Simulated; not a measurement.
# Ca2Zr3Se3: what a guessed cell relaxes into, part 2 of 3

The task: take a trial cell of Ca2Zr3Se3 to zero force and stress.

DFT PBE, scalar-relativistic, plane waves, PAW. Earlier steps stand in the parts before.

### 3 A loose first relaxation

Input file input.yaml:

```yaml
crystal:
  lattice:
    - [4.92542686, 0.0, 0.0]
    - [0.0, 4.92542686, 0.0]
    - [0.0, 0.0, 4.92542686]
  atoms:
    - { symbol: Ca, position: [0.0, 0.0, 0.0] }
    - { symbol: Ca, position: [0.5, 0.5, 0.5] }
    - { symbol: Zr, position: [0.0, 0.5, 0.5] }
    - { symbol: Zr, position: [0.5, 0.0, 0.5] }
    - { symbol: Zr, position: [0.5, 0.5, 0.0] }
    - { symbol: Se, position: [0.5, 0.0, 0.0] }
    - { symbol: Se, position: [0.0, 0.5, 0.0] }
    - { symbol: Se, position: [0.0, 0.0, 0.5] }
basis:
  ecutwfc: 420
kpoints:
  mp_grid: { grid: [4, 4, 4] }
hamiltonian:
  xc: pbe
scf:
  occupations: { method: gaussian, width: 0.1 }
  lower_state_search: "off"
output:
  forces: true
  stress: true
  eigenvalues: true
relax:
  adjacent_minimum: "off"
  f_tol: 0.04
  max_steps: 70
  cell: { stress_tol: 0.4 }
```

On the command line:

```
$ dft run input.yaml --threads 1 --pin off --max-ram 2048MiB --backend cpu --events-out ev --progress --plain --runs-dir out
```

The program printed:

```text
Warning: RAYON_NUM_THREADS=1 ignored (pool sized by the plan → 1); use --threads N
Engine: dft, aarch64-unknown-linux-gnu
Pseudopotentials: kind: paw
Pseudopotential: Ca, paw, valence charge 10, recommended cutoff 420 eV (normal), Ca.paw
Pseudopotential: Zr, paw, valence charge 12, recommended cutoff 420 eV (normal), Zr.paw
Pseudopotential: Se, paw, valence charge 16, recommended cutoff 420 eV (normal), Se.paw
Functional definition: PBE
  parameter kappa = 0.804
  parameter beta = 0.06672455060314922
  exchange = pbe_x(kappa = kappa, mu = beta*pi^2/3)
  correlation = pbe_c(beta = beta)
Crystal: 8 atoms, lattice volume = 119.490 Å³
Basis set: ecut = 420 eV, 2325 PW (Γ), exchange–correlation on 72×72×72 points (8 copies of the dense FFT grid, shifted against one another)
Bands: 63, of which v1, the nominal top of the filled ones, is band 52 counted from 1 (51 counted from 0)
Symmetry: 48 space group operations
Space group: Pm-3m (ITA 221), of the structure as read, at distance tolerance 4.9e-5 Å
k-points: 10 of 64
Non-local potential: Ca, projectors of the file, l = 0: 3, l = 1: 2, l = 2: 2
Non-local potential: Zr, projectors of the file, l = 0: 3, l = 1: 2, l = 2: 2, l = 3: 2
Non-local potential: Se, projectors of the file, l = 0: 2, l = 1: 2, l = 2: 3, l = 3: 1
PAW form: soft (Blöchl's): semilocal exchange-correlation on the pseudo side does not see the compensation charge
PAW one-centre angular grid: Ca, 110 points (default); XC on 64 Gauss nodes
PAW one-centre angular grid: Zr, 590 points (default); XC on 64 Gauss nodes
PAW one-centre angular grid: Se, 590 points (default); XC on 64 Gauss nodes
Initial density: superposition of atomic densities (neutral atoms: chi_scale 0, normalization atom), corrected by the library's trained network
Initial wavefunctions: pseudopotential atomic-orbital guess
Functional: x = pbe(κ = 0.804, μ = 0.2195149727645171), c = pbe(β = 0.06672455060314922)
SCF iter   1: F=—  HF=-32585.010550 eV  |F-HF|=—  |Δ(HF+E_count)|=         —  Δρ=1.08e-2  dr2=1.49e-1  ethr=1.77e-3  ⟨swp⟩=6.9  Hψ=2635  notcnv=0
preconditioner: auto → Kerker (q_TF=auto, 2.666 Å⁻¹)  [metal: Δε(μ)=0.010 eV  Ē_g=12.108 eV  σ=0.100 eV  W_gap=0.05  n_scr=32 (ndim 8)  ℏωp=23.0 eV  f_vac=0.000  D(μ)=12.86/eV (n_scr^D=170)]
SCF iter   2: F=—  HF=-32584.989325 eV  |F-HF|=—  |Δ(HF+E_count)|=   2.12e-2  Δρ=6.28e-3  dr2=5.17e-2  ethr=1.44e-4  ⟨swp⟩=2.0  Hψ=942  notcnv=0  defer=12
SCF iter   3: F=—  HF=-32584.980288 eV  |F-HF|=—  |Δ(HF+E_count)|=   9.04e-3  Δρ=9.50e-4  dr2=9.91e-4  ethr=4.97e-5  ⟨swp⟩=2.0  Hψ=934  notcnv=0  defer=12
SCF iter   4: F=—  HF=-32584.980115 eV  |F-HF|=—  |Δ(HF+E_count)|=   1.73e-4  Δρ=3.59e-4  dr2=1.25e-4  ethr=9.53e-7  ⟨swp⟩=2.0  Hψ=1125  notcnv=0  defer=12
SCF iter   5: F=—  HF=-32584.980124 eV  |F-HF|=—  |Δ(HF+E_count)|=   8.52e-6  Δρ=8.29e-5  dr2=7.00e-6  ethr=1.21e-7  ⟨swp⟩=2.0  Hψ=1101  notcnv=0  defer=12
SCF iter   6: F=—  HF=-32584.980102 eV  |F-HF|=—  |Δ(HF+E_count)|=   2.18e-5  Δρ=2.67e-5  dr2=8.46e-7  ethr=6.73e-9  ⟨swp⟩=2.0  Hψ=1129  notcnv=0  defer=14
SCF iter   7: F=-32584.980102 eV  HF=-32584.980102 eV  |F-HF|=1.33e-8  |Δ(HF+E_count)|=   3.16e-8  Δρ=7.35e-6  dr2=4.13e-8  ethr=9.62e-11  ⟨swp⟩=7.7  Hψ=3017  notcnv=0
SCF 1 converged in 7 iterations: F = -32584.980102 eV  dr2 = 4.13e-8
relax step   1: F+E_penalty+E_count = -32584.98010208 eV  Δ(F+E_penalty+E_count) = +0.000e0 eV  max|allowed force component| = 5.154e-29 eV/Å  Δτ_max = 0.0000 Å  P = +77.064 GPa  Ω = 119.490 Å³  (7 SCF iters, dr2 threshold 1.00e-7 eV, accepted)
Crystal: 8 atoms, lattice volume = 137.831 Å³
Basis set: ecut = 420 eV, 2721 PW (Γ), exchange–correlation on 72×72×72 points (8 copies of the dense FFT grid, shifted against one another)
Initial density: handed on by an earlier stage of this run
Initial wavefunctions: those handed on with the density
iter 1 solved again at ethr=2.09e-3 eV; its pass at ethr=3.10e-3 eV (dr2=2.18e0 eV) is discarded
SCF iter   1: F=—  HF=-32591.791673 eV  |F-HF|=—  |Δ(HF+E_count)|=         —  Δρ=2.00e-2  dr2=2.18e0  ethr=2.09e-3  ⟨swp⟩=1.0  Hψ=3413  notcnv=0
preconditioner: auto → Kerker (q_TF=auto, 2.603 Å⁻¹)  [metal: Δε(μ)=0.031 eV  Ē_g=7.875 eV  σ=0.100 eV  W_gap=0.17  n_scr=32 (ndim 8)  ℏωp=18.4 eV  f_vac=0.000  D(μ)=11.87/eV (n_scr^D=146)]
SCF iter   2: F=—  HF=-32591.515013 eV  |F-HF|=—  |Δ(HF+E_count)|=   2.77e-1  Δρ=8.49e-3  dr2=3.77e-1  ethr=2.09e-3  ⟨swp⟩=2.4  Hψ=722  notcnv=0
SCF iter   3: F=—  HF=-32591.446024 eV  |F-HF|=—  |Δ(HF+E_count)|=   6.90e-2  Δρ=3.66e-3  dr2=3.34e-2  ethr=3.63e-4  ⟨swp⟩=2.0  Hψ=1322  notcnv=0  defer=26
SCF iter   4: F=—  HF=-32591.434883 eV  |F-HF|=—  |Δ(HF+E_count)|=   1.11e-2  Δρ=1.88e-3  dr2=6.23e-3  ethr=3.21e-5  ⟨swp⟩=2.0  Hψ=1153  notcnv=0  defer=26
SCF iter   5: F=—  HF=-32591.433780 eV  |F-HF|=—  |Δ(HF+E_count)|=   1.10e-3  Δρ=5.03e-4  dr2=4.11e-4  ethr=5.99e-6  ⟨swp⟩=2.0  Hψ=761  notcnv=0  defer=26
SCF iter   6: F=—  HF=-32591.433330 eV  |F-HF|=—  |Δ(HF+E_count)|=   4.50e-4  Δρ=1.32e-4  dr2=4.31e-5  ethr=3.95e-7  ⟨swp⟩=2.0  Hψ=1111  notcnv=0  defer=26
SCF iter   7: F=—  HF=-32591.433318 eV  |F-HF|=—  |Δ(HF+E_count)|=   1.13e-5  Δρ=3.15e-5  dr2=1.94e-6  ethr=4.14e-8  ⟨swp⟩=2.0  Hψ=1114  notcnv=0  defer=26
SCF iter   8: F=-32591.433318 eV  HF=-32591.433318 eV  |F-HF|=1.26e-7  |Δ(HF+E_count)|=   3.08e-7  Δρ=9.02e-6  dr2=2.08e-7  ethr=7.69e-10  ⟨swp⟩=10.2  Hψ=2856  notcnv=0
SCF 2 converged in 8 iterations: F = -32591.433318 eV  dr2 = 2.08e-7
relax step   2: F+E_penalty+E_count = -32591.43331780 eV  Δ(F+E_penalty+E_count) = -6.453e0 eV  max|allowed force component| = 1.086e-29 eV/Å  Δτ_max = 0.0000 Å  P = +39.438 GPa  Ω = 137.831 Å³  energy of the carried Pulay correction = -4.425e-3 eV  (8 SCF iters, dr2 threshold 8.00e-7 eV, accepted)
Crystal: 8 atoms, lattice volume = 157.959 Å³
Basis set: ecut = 420 eV, 3071 PW (Γ), exchange–correlation on 72×72×72 points (8 copies of the dense FFT grid, shifted against one another)
iter 1 solved again at ethr=1.86e-3 eV; its pass at ethr=3.10e-3 eV (dr2=1.93e0 eV) is discarded
SCF iter   1: F=—  HF=-32595.151156 eV  |F-HF|=—  |Δ(HF+E_count)|=         —  Δρ=1.79e-2  dr2=1.93e0  ethr=1.86e-3  ⟨swp⟩=1.0  Hψ=3576  notcnv=0
preconditioner: auto → Kerker (q_TF=auto, 2.545 Å⁻¹)  [metal: Δε(μ)=0.077 eV  Ē_g=7.386 eV  σ=0.100 eV  W_gap=0.40  n_scr=32 (ndim 8)  ℏωp=17.2 eV  f_vac=0.000  D(μ)=13.69/eV (n_scr^D=170)]
SCF iter   2: F=—  HF=-32594.906580 eV  |F-HF|=—  |Δ(HF+E_count)|=   2.45e-1  Δρ=7.94e-3  dr2=3.93e-1  ethr=1.85e-3  ⟨swp⟩=2.0  Hψ=712  notcnv=0
SCF iter   3: F=—  HF=-32594.842408 eV  |F-HF|=—  |Δ(HF+E_count)|=   6.42e-2  Δρ=2.68e-3  dr2=2.72e-2  ethr=3.78e-4  ⟨swp⟩=2.9  Hψ=1317  notcnv=0  defer=23
SCF iter   4: F=—  HF=-32594.820849 eV  |F-HF|=—  |Δ(HF+E_count)|=   2.16e-2  Δρ=2.08e-3  dr2=1.37e-2  ethr=2.61e-5  ⟨swp⟩=2.0  Hψ=1026  notcnv=0  defer=23
SCF iter   5: F=—  HF=-32594.817209 eV  |F-HF|=—  |Δ(HF+E_count)|=   3.64e-3  Δρ=5.61e-4  dr2=4.51e-4  ethr=1.32e-5  ⟨swp⟩=2.0  Hψ=1092  notcnv=0  defer=23
SCF iter   6: F=—  HF=-32594.816535 eV  |F-HF|=—  |Δ(HF+E_count)|=   6.74e-4  Δρ=1.53e-4  dr2=6.75e-5  ethr=4.34e-7  ⟨swp⟩=2.0  Hψ=1123  notcnv=0  defer=23
SCF iter   7: F=—  HF=-32594.816192 eV  |F-HF|=—  |Δ(HF+E_count)|=   3.43e-4  Δρ=5.23e-5  dr2=1.28e-5  ethr=6.49e-8  ⟨swp⟩=2.0  Hψ=791  notcnv=0  defer=23
SCF iter   8: F=—  HF=-32594.816186 eV  |F-HF|=—  |Δ(HF+E_count)|=   5.87e-6  Δρ=1.64e-5  dr2=1.34e-6  ethr=1.23e-8  ⟨swp⟩=2.0  Hψ=1084  notcnv=0  defer=24
SCF iter   9: F=-32594.816185 eV  HF=-32594.816185 eV  |F-HF|=9.47e-8  |Δ(HF+E_count)|=   1.12e-6  Δρ=3.88e-6  dr2=5.50e-8  ethr=7.69e-10  ⟨swp⟩=10.6  Hψ=2796  notcnv=0
SCF 3 converged in 9 iterations: F = -32594.816185 eV  dr2 = 5.50e-8
relax step   3: F+E_penalty+E_count = -32594.81618511 eV  Δ(F+E_penalty+E_count) = -3.383e0 eV  max|allowed force component| = 8.809e-30 eV/Å  Δτ_max = 0.0000 Å  P = +16.874 GPa  Ω = 157.959 Å³  energy of the carried Pulay correction = -8.613e-3 eV  (9 SCF iters, dr2 threshold 8.00e-7 eV, accepted)
[... 13 lines left out ...]
relax step   4: F+E_penalty+E_count = -32596.05536058 eV  Δ(F+E_penalty+E_count) = -1.239e0 eV  max|allowed force component| = 8.234e-30 eV/Å  Δτ_max = 0.0000 Å  P = +4.766 GPa  Ω = 177.254 Å³  energy of the carried Pulay correction = -1.211e-2 eV  (8 SCF iters, dr2 threshold 8.00e-7 eV, accepted)
[... 13 lines left out ...]
relax step   5: F+E_penalty+E_count = -32596.20650209 eV  Δ(F+E_penalty+E_count) = -1.511e-1 eV  max|allowed force component| = 1.522e-29 eV/Å  Δτ_max = 0.0000 Å  P = -0.737 GPa  Ω = 190.296 Å³  energy of the carried Pulay correction = -1.423e-2 eV  (8 SCF iters, dr2 threshold 8.00e-7 eV, accepted)
[... 11 lines left out ...]
relax step   6: F+E_penalty+E_count = -32596.21138409 eV  Δ(F+E_penalty+E_count) = -4.882e-3 eV  max|allowed force component| = 3.494e-29 eV/Å  Δτ_max = 0.0000 Å  P = +0.015 GPa  Ω = 188.284 Å³  energy of the carried Pulay correction = -1.391e-2 eV  (6 SCF iters, dr2 threshold 8.00e-7 eV, accepted)
[... 11 lines left out ...]
relax step   7: F+E_penalty+E_count = -32596.30537615 eV  Δ(F+E_penalty+E_count) = -9.399e-2 eV  max|allowed force component| = 2.123e-29 eV/Å  Δτ_max = 0.0000 Å  P = +0.892 GPa  Ω = 188.284 Å³  stress off target by 8.92e-1 GPa  SCF on the basis re-selected at this cell (its energy is not comparable with the rows above)  (6 SCF iters)
[... 11 lines left out ...]
relax step   8: F+E_penalty+E_count = -32596.31267443 eV  Δ(F+E_penalty+E_count) = -7.298e-3 eV  max|allowed force component| = 1.893e-29 eV/Å  Δτ_max = 0.0000 Å  P = +0.125 GPa  Ω = 190.656 Å³  energy of the carried Pulay correction = -1.716e-4 eV  (6 SCF iters, dr2 threshold 8.00e-7 eV, accepted)
iter 1 solved again at ethr=3.38e-7 eV; its pass at ethr=3.10e-3 eV (dr2=3.52e-4 eV) is discarded
SCF iter   1: F=—  HF=-32596.312572 eV  |F-HF|=—  |Δ(HF+E_count)|=         —  Δρ=1.44e-4  dr2=1.18e-6  ethr=3.38e-7  ⟨swp⟩=3.0  Hψ=4054  notcnv=0
preconditioner: auto → Resta (q_TF=auto, 2.466 Å⁻¹)  ε∞=7.1  [insulator: Δε(μ)=0.141 eV  Ē_g=6.342 eV  σ=0.100 eV  W_gap=0.51  n_scr=56 (ndim 8)  ℏωp=15.7 eV  f_vac=0.000  D(μ)=14.48/eV (n_scr^D=170)  ε∞_Penn≈7.1]
SCF iter   2: F=—  HF=-32596.312758 eV  |F-HF|=—  |Δ(HF+E_count)|=   1.85e-4  Δρ=7.30e-5  dr2=3.74e-7  ethr=1.13e-9  ⟨swp⟩=2.0  Hψ=1154  notcnv=0
SCF iter   3: F=—  HF=-32596.312836 eV  |F-HF|=—  |Δ(HF+E_count)|=   7.80e-5  Δρ=4.21e-6  dr2=3.36e-8  ethr=3.60e-10  ⟨swp⟩=2.0  Hψ=847  notcnv=0
iter 4 did not close the SCF: its close was put off for the readings that it lacked (scf_convergence_deferred on its scf_iter line)
SCF iter   4: F=-32596.312836 eV  HF=-32596.312836 eV  |F-HF|=6.48e-8  |Δ(HF+E_count)|=   2.36e-8  Δρ=2.50e-6  dr2=5.08e-9  ethr=3.23e-11  ⟨swp⟩=2.0  Hψ=1121  notcnv=0
iter 5 did not close the SCF: its close was put off for the readings that it lacked (scf_convergence_deferred on its scf_iter line)
SCF iter   5: F=-32596.312836 eV  HF=-32596.312836 eV  |F-HF|=1.48e-9  |Δ(HF+E_count)|=   6.40e-8  Δρ=4.84e-7  dr2=3.77e-10  ethr=4.88e-12  ⟨swp⟩=2.1  Hψ=972  notcnv=0
SCF iter   6: F=-32596.312836 eV  HF=-32596.312836 eV  |F-HF|=1.24e-10  |Δ(HF+E_count)|=   1.56e-9  Δρ=1.79e-7  dr2=1.89e-11  ethr=1.00e-12  ⟨swp⟩=2.6  Hψ=1963  notcnv=0
SCF 9 converged in 6 iterations: F = -32596.312836 eV  dr2 = 1.89e-11
relax step   9: F+E_penalty+E_count = -32596.31283570 eV  Δ(F+E_penalty+E_count) = -1.613e-4 eV  max|allowed force component| = 1.613e-29 eV/Å  Δτ_max = 0.0000 Å  P = +0.125 GPa  Ω = 190.656 Å³  stress off target by 1.25e-1 GPa  SCF on the basis re-selected at this cell (its energy is not comparable with the rows above)  (6 SCF iters)
basis re-selected at this cell: Δ(F+E_penalty+E_count) = -1.613e-4 eV, ΔP = -0.001 GPa vs the last step (what re-selecting the basis moved, of the pressure what is left beyond the Pulay correction that the steps carried, after the strain that the cell walked since its last selection, with what the two solves' SCF thresholds leave and, on support functions, any second-order correction that the steps lacked; it is no measure of the basis error at this ecutwfc). This SCF's stress stands 1.25e-1 GPa from its target on what of the cell is left free (relax.cell.stress_tol is 4.00e-1 GPa) and its largest allowed force component is 1.61e-29 eV/Å (relax.f_tol is 4.00e-2 eV/Å): within both
SCF converged after 6 iterations
Free energy (F): -32596.312836 eV
Harris-Foulkes:  -32596.312836 eV  (|F-HF|=1.24e-10)
Internal energy: -32596.240456 eV  (E = F + TS)
E sigma→0 (E₀):  -32596.276646 eV
Entropy (-TS):   -0.072380 eV (-9.048 meV/atom)
Fermi energy:    11.602378 eV
--- Per-component energies (eV) ---
  E_band       = -1648.427877
  E_kinetic    = 1918.727109
  E_local      = -10646.801425  (includes V_loc(G=0)·N_el)
  E_nonlocal   = -1413.861715
  E_hartree    = 4710.701785
  E_xc         = -1073.484859
  E_vxc        = -1212.109704  (∫ρ·V_xc dr)
  E_paw        = -16314.988924  (= ΣΔE_a)
  E_vpaw       = 284.216201  (= ΣTr[D̂ρ^β])
  E_aug_tail   = -0.001699  (compensation charges beyond the density's cutoff)
  E_ewald      = -9776.530728
  E_smearing   = -0.072380  (= −TS)
  E_closure    = -0.000000  (closes the sum)
  Σ components = -32596.312836   (vs F -32596.312836, Δ=0.00e0)
--- Forces (eV/Å), atoms counted from 1 ---
  atom   1  Ca    -0.00000000     0.00000000    -0.00000000
  atom   2  Ca    -0.00000000    -0.00000000    -0.00000000
  atom   3  Zr    -0.00000000     0.00000000     0.00000000
  atom   4  Zr     0.00000000    -0.00000000    -0.00000000
  atom   5  Zr     0.00000000     0.00000000    -0.00000000
  atom   6  Se     0.00000000    -0.00000000    -0.00000000
  atom   7  Se    -0.00000000     0.00000000     0.00000000
  atom   8  Se     0.00000000     0.00000000     0.00000000
  max |Σ_I F_I| component: 1.40e-29 eV/Å
--- Stress (GPa, compression-positive) ---
        0.124604       0.000000      -0.000000
        0.000000       0.124604      -0.000000
       -0.000000      -0.000000       0.124604
  P = ⅓ Tr σ = 0.1246 GPa (1.246 kbar)
--- Band table (eV; the first three rows and the last of 10) ---
  k-point 0: bands = ["-37.9920", "-37.9860", "-37.9860", "-37.1085", "-37.1067", "-37.1067", "-37.0972", "-37.0972", "-37.0972", "-37.0928", "-37.0928", "-37.0925", "-37.0889", "-37.0889", "-37.0889", "-37.0886", "-37.0886", "-37.0886", "-29.9683", "-28.2671", "-16.1727", "-16.1727", "-16.1727", "-16.1585", "-16.1585", "-16.1585", "-15.8568", "-15.8568", "-15.8568", "-11.0443", "-11.0443", "-11.0443", "-9.3971", "-9.3971", "-9.3971", "-2.9224", "-2.4230", "-2.4230", "6.7323", "6.7323", "6.7323", "8.0296", "8.0296", "8.0296", "8.7446", "8.7446", "8.7446", "8.9899", "9.5715", "9.5715", "9.5715", "11.2702", "11.2702", "11.4193", "11.4193", "11.4193", "12.4108", "12.7382", "12.7382", "13.3257", "13.3772", "13.3772", "13.7065"]
  k-point 1: bands = ["-37.9909", "-37.9866", "-37.9856", "-37.1086", "-37.1071", "-37.1070", "-37.0972", "-37.0972", "-37.0972", "-37.0929", "-37.0928", "-37.0926", "-37.0889", "-37.0889", "-37.0889", "-37.0886", "-37.0886", "-37.0886", "-29.9684", "-28.2685", "-16.1721", "-16.1700", "-16.1700", "-16.1602", "-16.1598", "-16.1598", "-15.8579", "-15.8579", "-15.8386", "-11.0509", "-11.0444", "-11.0444", "-9.4435", "-9.3982", "-9.3982", "-2.8001", "-2.4258", "-2.3540", "6.4074", "6.7701", "6.7701", "7.3236", "7.7306", "7.7306", "7.7546", "8.4808", "8.4808", "9.5054", "9.7112", "10.2955", "10.2955", "11.1568", "11.3259", "11.5802", "11.9880", "11.9880", "12.5522", "12.7199", "13.0373", "13.1747", "13.1747", "13.2049", "13.7092"]
  k-point 2: bands = ["-37.9892", "-37.9878", "-37.9852", "-37.1086", "-37.1075", "-37.1073", "-37.0972", "-37.0972", "-37.0972", "-37.0930", "-37.0928", "-37.0927", "-37.0889", "-37.0887", "-37.0887", "-37.0887", "-37.0887", "-37.0886", "-29.9684", "-28.2699", "-16.1718", "-16.1655", "-16.1655", "-16.1630", "-16.1630", "-16.1619", "-15.8591", "-15.8591", "-15.8199", "-11.0574", "-11.0444", "-11.0444", "-9.4898", "-9.3992", "-9.3992", "-2.6224", "-2.4815", "-2.2824", "6.1481", "6.7813", "6.8264", "6.8264", "7.1164", "7.4853", "7.4853", "8.3028", "8.3028", "9.8467", "9.9134", "10.8403", "11.3892", "11.3977", "11.3977", "11.9092", "11.9330", "11.9330", "12.4953", "12.7483", "12.8958", "12.8958", "12.9793", "13.2647", "13.7118"]
  k-point 9: bands = ["-37.9862", "-37.9862", "-37.9862", "-37.1087", "-37.1087", "-37.1087", "-37.0973", "-37.0972", "-37.0972", "-37.0931", "-37.0931", "-37.0931", "-37.0888", "-37.0888", "-37.0888", "-37.0887", "-37.0887", "-37.0887", "-29.9686", "-28.2755", "-16.2031", "-16.2031", "-16.2031", "-16.1295", "-16.1295", "-16.1295", "-15.8497", "-15.8044", "-15.8044", "-11.0549", "-11.0549", "-11.0549", "-9.4942", "-9.4942", "-9.4942", "-2.1906", "-2.1906", "-2.1906", "5.4630", "5.6692", "5.6692", "5.6692", "7.0689", "7.0689", "7.0689", "7.7710", "7.7710", "10.9181", "11.2976", "11.2976", "11.2976", "13.0499", "13.0499", "13.0499", "13.0505", "13.0505", "13.0505", "13.0602", "13.0602", "13.2687", "13.8218", "13.8218", "13.8218"]
--- Relaxed structure (7 steps of the walk, 7 accepted, 2 SCFs on fresh bases) ---
  F+E_penalty+E_count = -32596.31283570 eV   max|allowed force component| = 1.613e-29 eV/Å   (the final SCF, on the basis selected at the relaxed cell)
  cell:  # Å, volume = 190.6561 Å³
    - [5.755506918560735, 1.5888922041194692e-33, -3.274080905458301e-33]
    - [3.9000081373841526e-33, 5.755506918560735, 2.5679065925163143e-34]
    - [-7.639522112736034e-33, 2.5679065925163143e-34, 5.755506918560735]
  atoms:
    - { symbol: Ca, position: [-1.3199473546854904e-46, 3.5059292787800443e-47, -4.2161447691322175e-47] }
    - { symbol: Ca, position: [0.5, 0.5, 0.5] }
    - { symbol: Zr, position: [1.054138401660362e-45, 0.5, 0.5] }
    - { symbol: Zr, position: [0.5, -5.845336420971632e-48, 0.5] }
    - { symbol: Zr, position: [0.5, 0.5, 7.697562365065523e-49] }
    - { symbol: Se, position: [0.5, -1.0498619781242144e-46, 1.282927060844254e-47] }
    - { symbol: Se, position: [3.1316249555208238e-46, 0.5, 3.9337751003136936e-47] }
    - { symbol: Se, position: [1.831164558178365e-46, -1.9248716889141975e-46, 0.5] }
```

Run time: 61 s. Hardware: 1 thread of Arm Neoverse V2, shared host; peak memory 0.49 GiB.

The steps of the relaxation:

| step | energy from step 1 (eV/cell) | largest force component (eV/Å) | pressure (GPa) | volume (Å³) |
| --- | --- | --- | --- | --- |
| 1 | 0.0000 | 0.0000 | 77.06 | 119.49 |
| 2 | -6.4532 | 0.0000 | 39.44 | 137.83 |
| 3 | -9.8361 | 0.0000 | 16.87 | 157.96 |
| 4 | -11.0753 | 0.0000 | 4.77 | 177.25 |
| 5 | -11.2264 | 0.0000 | -0.74 | 190.30 |
| 6 | -11.2313 | 0.0000 | 0.01 | 188.28 |
| 7 | -11.3253 | 0.0000 | 0.89 | 188.28 |
| 8 | -11.3326 | 0.0000 | 0.13 | 190.66 |
| 9 | -11.3327 | 0.0000 | 0.12 | 190.66 |

Step 1 is the start. Steps 7, 9 each repeat the geometry before them on a plane-wave basis chosen anew, so the energy can jump there without any move.

|  | before | after | change |
| --- | --- | --- | --- |
| a (Å) | 4.925 | 5.756 | +16.9 % |
| b (Å) | 4.925 | 5.756 | +16.9 % |
| c (Å) | 4.925 | 5.756 | +16.9 % |
| volume (Å³/atom) | 14.94 | 23.83 | +59.6 % |
| shortest distance (Å) | 2.463 | 2.878 | +16.9 % |
| space group (0.01 Å) | Pm-3m | Pm-3m | same |

The run keeps the 48 symmetry operations of the start, so it could not have lowered the symmetry.

(Part 2 of 3 ends here.)
